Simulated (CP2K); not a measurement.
**PM6 run of C2H6F2OSi (SMILES CC[Si](O)(F)F)**

What is the energy change on altering one bond length of C2H6F2OSi at PM6? 

The calculation is run with CP2K 2026.2.

2 further runs of the same task are left out: 1 that didn't finish, 1 set aside as unsound or not needed.

### Step 1. The structure to begin with

C2H6F2OSi has 12 atoms, charge 0, and is taken as a singlet. SMILES: `CC[Si](O)(F)F`. The shape comes from a force field and isn't a relaxed structure. This is one conformer, not always the lowest.

Bond lengths: C1–C2 1.513 Å, C2–Si3 1.875 Å, Si3–O4 1.557 Å, Si3–F5 1.626 Å, Si3–F6 1.617 Å, C1–H7 1.046 Å, C1–H8 1.097 Å, C1–H9 1.168 Å, C2–H10 1.112 Å, C2–H11 1.079 Å, O4–H12 0.972 Å. Some angles: C1–C2–Si3 117.9°, C2–Si3–O4 116.0°, C2–Si3–F5 108.0°, C2–Si3–F6 108.8°, O4–Si3–F5 106.3°, O4–Si3–F6 109.3°, F5–Si3–F6 108.1°, C1–C2–H10 105.8°, C1–C2–H11 106.5°, Si3–C2–H10 109.8°.

### Step 2. The energy at PM6

mol.inp

```
&GLOBAL
 PROJECT mol
 RUN_TYPE ENERGY
 PRINT_LEVEL MEDIUM
&END GLOBAL
&FORCE_EVAL
 METHOD QUICKSTEP
 &DFT
  CHARGE 0
  MULTIPLICITY 1
  ! Quickstep
  &QS
   METHOD PM6
   EPS_DEFAULT 1.0E-10
   &SE
    &COULOMB
     CUTOFF [angstrom] 50
     RC_RANGE [angstrom] 0
    &END COULOMB
    &EXCHANGE
     CUTOFF [angstrom] 50
     RC_RANGE [angstrom] 0
    &END EXCHANGE
   &END SE
  &END QS
  &POISSON
   PERIODIC NONE
   POISSON_SOLVER ANALYTIC
  &END POISSON
  &SCF
   SCF_GUESS ATOMIC
   EPS_SCF 1.0E-06
   MAX_SCF 100
   &DIAGONALIZATION
    ALGORITHM STANDARD
   &END DIAGONALIZATION
   &MIXING
    METHOD DIRECT_P_MIXING
    ALPHA 0.4
   &END MIXING
  &END SCF
  ! extra output
  &PRINT
   &MOMENTS
    PERIODIC F
    REFERENCE COM
    MAX_MOMENT 1
   &END MOMENTS
   &MO ON
    ENERGIES T
    OCCUPATION_NUMBERS T
    NDIGITS 6
    &EACH
     QS_SCF 0
    &END EACH
    ADD_LAST NUMERIC
   &END MO
   &HIRSHFELD OFF
   &END HIRSHFELD
  &END PRINT
 &END DFT
 &SUBSYS
  &CELL
   ABC [angstrom] 15.2 16 16.2
   PERIODIC NONE
  &END CELL
  &COORD
   C     -0.226700    -1.024700     1.306200
   C      0.673500    -0.564700     0.180400
   Si     0.117100     0.906000    -0.841200
   O     -1.214900     0.725300    -1.627200
   F      1.265900     1.210000    -1.951100
   F     -0.002500     2.197000     0.124800
   H      0.153300    -1.845300     1.832100
   H     -1.219900    -1.237900     0.890800
   H     -0.413900    -0.156600     2.064500
   H      1.658400    -0.346900     0.649100
   H      0.812800    -1.416200    -0.468200
   H     -1.526100     1.499000    -2.126300
  &END COORD
  &TOPOLOGY
   &CENTER_COORDINATES
   &END CENTER_COORDINATES
  &END TOPOLOGY
 &END SUBSYS
&END FORCE_EVAL
```

Command:

```sh
$ OMP_NUM_THREADS=1 cp2k.psmp -i mol.inp > mol.out 2>&1
```

The log of the run:

```text
CP2K| version string:                                       CP2K version 2026.2
[...]
 GLOBAL| Method name                                                        CP2K
[...]
 GLOBAL| Run type                                                         ENERGY
[...]
                             - Atoms:                                         12
[...]
                             - Spherical basis functions:                     35
[...]
 Number of electrons:                                                         38
[...]
     1 P_Mix/Diag. 0.40E+00    0.0     0.74989792       -52.1391549706 -5.21E+01
[...]
    18 DIIS/Diag.  0.83E-07    0.0     0.00000017       -60.2217760269 -5.85E-12
  *** SCF run converged in    18 steps ***
  Core-core repulsion energy [eV]:                           3150.48244753919107
  Core Hamiltonian energy [eV]:                             -2745.71353910609878
  Two-electron integral energy [eV]:                        -4086.97354485186906
  Electronic energy [eV]:                                   -4789.20031153203399
  Total energy [eV]:                                        -1638.71786399284224
  Atomic reference energy [eV]:                              1627.05393524734836
  Heat of formation [kcal/mol]:                              -268.97660805429069
[...]
 SE_DIPOLE| Moment [Debye]          1.35645401       0.41835691       0.26254118
 SE_DIPOLE| Derivative [a.u.]       0.00000000       0.00000000       0.00000000
 ENERGY| Total FORCE_EVAL ( QS ) energy [hartree]            -60.221776026948021
[...]
```

Wall time 0.26 s (1 thread of Arm Neoverse V1, shared host).

### Step 3. The distorted shape, same level

job.inp

```
&GLOBAL
    PROJECT_NAME job
    RUN_TYPE ENERGY
    PRINT_LEVEL MEDIUM
&END GLOBAL

&FORCE_EVAL
    METHOD QS
    &DFT
        &QS
            METHOD PM6
            EPS_DEFAULT 1.0E-10
            &SE
                &COULOMB
                    CUTOFF [angstrom] 50
                    RC_RANGE [angstrom] 0
                &END COULOMB
                &EXCHANGE
                    CUTOFF [angstrom] 50
                    RC_RANGE [angstrom] 0
                &END EXCHANGE
            &END SE
        &END QS
        &POISSON
            PERIODIC NONE
            POISSON_SOLVER ANALYTIC
        &END POISSON
        &SCF
            SCF_GUESS ATOMIC
            EPS_SCF 1.0E-06
            MAX_SCF 100
            &DIAGONALIZATION
                ALGORITHM STANDARD
            &END DIAGONALIZATION
            &MIXING
                METHOD DIRECT_P_MIXING
                ALPHA 0.4
            &END MIXING
        &END SCF
        &PRINT
            &MOMENTS
                PERIODIC F
                REFERENCE COM
                MAX_MOMENT 1
            &END MOMENTS
            &MO ON
                ENERGIES T
                OCCUPATION_NUMBERS T
                NDIGITS 6
                &EACH
                    QS_SCF 0
                &END EACH
                ADD_LAST NUMERIC
            &END MO
            &HIRSHFELD OFF
            &END HIRSHFELD
        &END PRINT
    &END DFT
    &SUBSYS
        &CELL
            ABC 15.2 16 16.2
            PERIODIC NONE
        &END CELL
        &COORD
            C      0.120924    -0.950079     1.451592
            C      1.021124    -0.490079     0.325792
            Si     0.464724     0.980621    -0.695808
            O     -0.867276     0.799921    -1.481808
            F      1.613524     1.284621    -1.805708
            F      0.345124     2.271621     0.270192
            H      0.500924    -1.770679     1.977492
            H     -1.219900    -1.237900     0.890800
            H     -0.066276    -0.081979     2.209892
            H      2.006024    -0.272279     0.794492
            H      1.160424    -1.341579    -0.322808
            H     -1.178476     1.573621    -1.980908
        &END COORD
        &TOPOLOGY
            &CENTER_COORDINATES
            &END CENTER_COORDINATES
        &END TOPOLOGY
    &END SUBSYS
&END FORCE_EVAL
```

Command:

```sh
$ OMP_NUM_THREADS=1 cp2k.psmp job.inp > job.out
```

The log of the run:

```text
CP2K| version string:                                       CP2K version 2026.2
[...]
 GLOBAL| Method name                                                        CP2K
[...]
 GLOBAL| Run type                                                         ENERGY
[...]
                             - Atoms:                                         12
[...]
                             - Spherical basis functions:                     35
[...]
 Number of electrons:                                                         38
[...]
     1 P_Mix/Diag. 0.40E+00    0.0     0.75840489       -52.2710448406 -5.23E+01
[...]
    18 DIIS/Diag.  0.14E-07    0.0     0.00000009       -60.1738748080 -1.61E-12
  *** SCF run converged in    18 steps ***
  Core-core repulsion energy [eV]:                           3133.68076744882865
  Core Hamiltonian energy [eV]:                             -2741.69531343848257
  Two-electron integral energy [eV]:                        -4058.79971909209780
  Electronic energy [eV]:                                   -4771.09517298453102
  Total energy [eV]:                                        -1637.41440553570283
  Atomic reference energy [eV]:                              1627.05393524734836
  Heat of formation [kcal/mol]:                              -238.91813957500665
[...]
 SE_DIPOLE| Moment [Debye]          1.58526850       0.51845827       0.34584102
 SE_DIPOLE| Derivative [a.u.]       0.00000000       0.00000000       0.00000000
 ENERGY| Total FORCE_EVAL ( QS ) energy [hartree]            -60.173874807957816
[...]
```

It took 0.26 s on 1 thread of Arm Neoverse V1, shared host.

### Step 4. What came out

Level: PM6.

| quantity | value |
| --- | --- |
| first shape: total energy | -60.22178 Eh |
| first shape: dipole moment | 1.44 D |
| first shape: HOMO energy | -10.62 eV |
| first shape: heat of formation | -269.0 kcal/mol |
| distorted shape: total energy | -60.17387 Eh |
| distorted shape: dipole moment | 1.70 D |
| distorted shape: HOMO energy | -10.37 eV |
| distorted shape: heat of formation | -238.9 kcal/mol |
| energy change with the C1–H8 bond stretched from 1.097 to 1.482 Å | 1.303 eV |

In words: With the C1–H8 bond stretched from 1.097 to 1.482 Å the energy rises by 1.30 eV (30 kcal/mol). The first shape isn't relaxed at this level, so the change isn't measured from a minimum.
